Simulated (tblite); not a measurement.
**CH4BNSn (SMILES [BH2][SnH2][C]#N) at GFN1-xTB**

What is the vertical singlet–triplet gap of CH4BNSn at GFN1-xTB? The job is set up through a Python script.

Program for the calculation: tblite 0.8.0.

34 further runs of the same task are left out: 34 set aside as unsound or not needed.

## 1. The molecule

CH4BNSn: 8 atoms, total charge 0, spin state singlet. As SMILES, `[BH2][SnH2][C]#N`. Geometry: a GFN2-xTB relaxation, a rough one for these elements and not checked as a minimum.

Bond lengths: B1–Sn2 2.188 Å, Sn2–C3 2.103 Å, C3–N4 1.143 Å, B1–H5 1.162 Å, B1–H6 1.162 Å, Sn2–H7 1.671 Å, Sn2–H8 1.672 Å. Angles: B1–Sn2–C3 110.5°, Sn2–C3–N4 178.3°, B1–Sn2–H7 119.8°, B1–Sn2–H8 117.5°, C3–Sn2–H7 101.4°, C3–Sn2–H8 100.7°, Sn2–B1–H5 120.7°, Sn2–B1–H6 119.7°, H7–Sn2–H8 104.2°, H5–B1–H6 119.5°.

## 2. Energy and forces at GFN1-xTB

File xtb_job.py:

```python
"""GFN1-xTB energy and gradient"""
import json
import numpy as np
from tblite.interface import Calculator

symbols = ["B", "Sn", "C", "N", "H", "H", "H", "H"]
numbers = np.array([5, 50, 6, 7, 1, 1, 1, 1])
positions = np.array([  # bohr
    [-1.943243, 2.542173, -0.537892],
    [-0.387451, -1.274223, -0.204506],
    [3.379303, -1.135442, 1.055620],
    [5.424156, -0.995338, 1.738945],
    [-2.668936, 3.292413, -2.469551],
    [-2.021629, 3.845517, 1.228681],
    [-0.121358, -3.088020, -2.775346],
    [-1.660842, -3.187099, 1.964049],
])

calculator = Calculator("GFN1-xTB", numbers, positions, charge=0, uhf=0)
calculator.set("verbosity", 0)
calculator.set("accuracy", 0.1)
calculator.add("spin-polarization", 1.0)
sp = calculator.singlepoint()

print(f"total energy: {sp.get('energy') * 627.5095:.8f} kcal/mol")
eps = np.atleast_2d(sp.get("orbital-energies")) * 27.211386
occ = np.atleast_2d(sp.get("orbital-occupations"))
filled = occ.sum(axis=0) if eps.shape[0] == 1 else occ[0]
homo = np.nonzero(filled > 0.5)[0].max()
print(f"HOMO {eps[0, homo]:.4f} eV")
if homo + 1 < eps.shape[1]:
    print(f"LUMO {eps[0, homo + 1]:.4f} eV, gap {eps[0, homo + 1] - eps[0, homo]:.4f} eV")
mu = sp.get("dipole") * 2.541746
print(f"|mu|: {np.linalg.norm(mu):.4f} D, components " + " ".join(f"{c:.4f}" for c in mu))
q = sp.get("charges")
g = sp.get("gradient")
print("atom     charge      dE/dx        dE/dy        dE/dz   (Eh/bohr)")
for i, s in enumerate(symbols):
    print(f"{s:<2}{i + 1:<3} {q[i]:9.4f} {g[i, 0]:12.7f} {g[i, 1]:12.7f} {g[i, 2]:12.7f}")
print(f"gradient norm {np.linalg.norm(g):.6f} Eh/bohr")
out = {k: np.asarray(sp.get(k)).tolist() for k in ("energy", "gradient", "charges", "dipole", "orbital-energies", "orbital-occupations")}
out.update(symbols=symbols, positions=(positions * 0.529177210903).tolist())
json.dump(out, open("results.json", "w"))
```

On the command line:

```sh
$ python xtb_job.py
```

Standard output:

```text
total energy: -7052.48460812 kcal/mol
HOMO -12.1183 eV
LUMO -9.2943 eV, gap 2.8239 eV
|mu|: 5.0012 D, components -4.5485 1.4997 -1.4400
atom     charge      dE/dx        dE/dy        dE/dz   (Eh/bohr)
B 1      0.2607   -0.0014741    0.0048122   -0.0004516
Sn2     -0.0308   -0.0031672    0.0091830   -0.0006986
C 3      0.1462    0.0152869   -0.0002738    0.0050821
N 4     -0.2889   -0.0168569   -0.0008591   -0.0056386
H 5     -0.0597    0.0032820   -0.0043892    0.0067890
H 6     -0.0573    0.0009149   -0.0061998   -0.0056960
H 7      0.0130    0.0008309   -0.0011911    0.0007712
H 8      0.0167    0.0011834   -0.0010822   -0.0001575
gradient norm 0.029151 Eh/bohr
```

Wall time 0.37 s (1 thread of Intel Xeon at 2.50GHz (Skylake/Cascade Lake), shared host).

## 3. The triplet

File geom.xyz:

```xyz
8
start geometry
B     -1.028320     1.345260    -0.284640
Sn    -0.205030    -0.674290    -0.108220
C      1.788250    -0.600850     0.558610
N      2.870340    -0.526710     0.920210
H     -1.412340     1.742270    -1.306830
H     -1.069800     2.034960     0.650190
H     -0.064220    -1.634110    -1.468650
H     -0.878880    -1.686540     1.039330
```

File run.py:

```python
import json
import numpy as np
from tblite.interface import Calculator
from tblite.interface import symbols_to_numbers

symbols = list(map(str, np.loadtxt("geom.xyz", skiprows=2, usecols=0, dtype=str, ndmin=1)))
numbers = np.array(symbols_to_numbers(symbols))
positions = np.loadtxt("geom.xyz", skiprows=2, usecols=(1, 2, 3), ndmin=2) / 0.5291772

calc = Calculator("GFN1-xTB", numbers, positions, charge=0, uhf=2)
calc.set("verbosity", 0)
calc.set("accuracy", 0.1)
calc.add("spin-polarization", 1.0)
sp = calc.singlepoint()

print(f"Total energy: {sp.get('energy') * 627.5095:.8f} kcal/mol")
eps = np.atleast_2d(sp.get("orbital-energies")) * 27.211386
occ = np.atleast_2d(sp.get("orbital-occupations"))
filled = occ.sum(axis=0) if eps.shape[0] == 1 else occ[0]
homo = np.nonzero(filled > 0.5)[0].max()
print(f"HOMO {eps[0, homo]:.4f} eV")
if homo + 1 < eps.shape[1]:
    print(f"LUMO {eps[0, homo + 1]:.4f} eV, gap {eps[0, homo + 1] - eps[0, homo]:.4f} eV")
mu = sp.get("dipole") * 2.541746
print(f"Dipole moment: {np.linalg.norm(mu):.4f} D, components " + " ".join(f"{c:.4f}" for c in mu))
q = sp.get("charges")
g = sp.get("gradient")
print("atom     charge      dE/dx        dE/dy        dE/dz   (Eh/bohr)")
for i, s in enumerate(symbols):
    print(f"{s:<2}{i + 1:<3} {q[i]:9.4f} {g[i, 0]:12.7f} {g[i, 1]:12.7f} {g[i, 2]:12.7f}")
print(f"gradient norm {np.linalg.norm(g):.6f} Eh/bohr")
out = {k: np.asarray(sp.get(k)).tolist() for k in ("energy", "gradient", "charges", "dipole", "orbital-energies", "orbital-occupations")}
out.update(symbols=symbols, positions=(positions * 0.529177210903).tolist())
json.dump(out, open("results.json", "w"))
```

On the command line:

```sh
$ python run.py
```

Standard output:

```text
Total energy: -6986.35916541 kcal/mol
HOMO -8.8764 eV
LUMO -7.1060 eV, gap 1.7705 eV
Dipole moment: 3.1291 D, components -2.7089 -1.2402 -0.9567
atom     charge      dE/dx        dE/dy        dE/dz   (Eh/bohr)
B 1      0.0254    0.0036847   -0.0080632    0.0005751
Sn2      0.0610    0.0010502    0.0007559    0.0015306
C 3      0.1642    0.0097940   -0.0037427    0.0021964
N 4     -0.2565   -0.0155240    0.0000482   -0.0047749
H 5     -0.0316   -0.0009874    0.0097930    0.0135732
H 6     -0.0356   -0.0049525    0.0050396   -0.0140983
H 7      0.0379    0.0026691   -0.0031187    0.0052232
H 8      0.0354    0.0042660   -0.0007120   -0.0042252
gradient norm 0.032741 Eh/bohr
```

Wall time 0.45 s (1 thread of Intel Xeon at 2.50GHz (Skylake/Cascade Lake), shared host).

## 4. Results

At GFN1-xTB:

| quantity | value |
| --- | --- |
| singlet: total energy | -11.23885 Eh |
| singlet: dipole moment | 5.00 D |
| singlet: HOMO energy | -12.12 eV |
| singlet: LUMO energy | -9.29 eV |
| singlet: HOMO–LUMO gap | 2.82 eV |
| singlet: largest force on an atom | 0.915 eV/Å |
| triplet: total energy | -11.13347 Eh |
| triplet: dipole moment | 3.13 D |
| triplet: HOMO energy (as the program lists it) | -8.88 eV |
| triplet: LUMO energy (as the program lists it) | -7.11 eV |
| triplet: largest force on an atom | 0.862 eV/Å |
| vertical energy of the triplet above the singlet | 2.867 eV |

What this shows: At this shape the triplet lies 2.87 eV (277 kJ/mol) above the singlet. The largest force (singlet) is 0.92 eV/Å: the shape isn't a stationary point for this species at this level. Mulliken charges (triplet) run from -0.26 on N4 to +0.16 on C3.
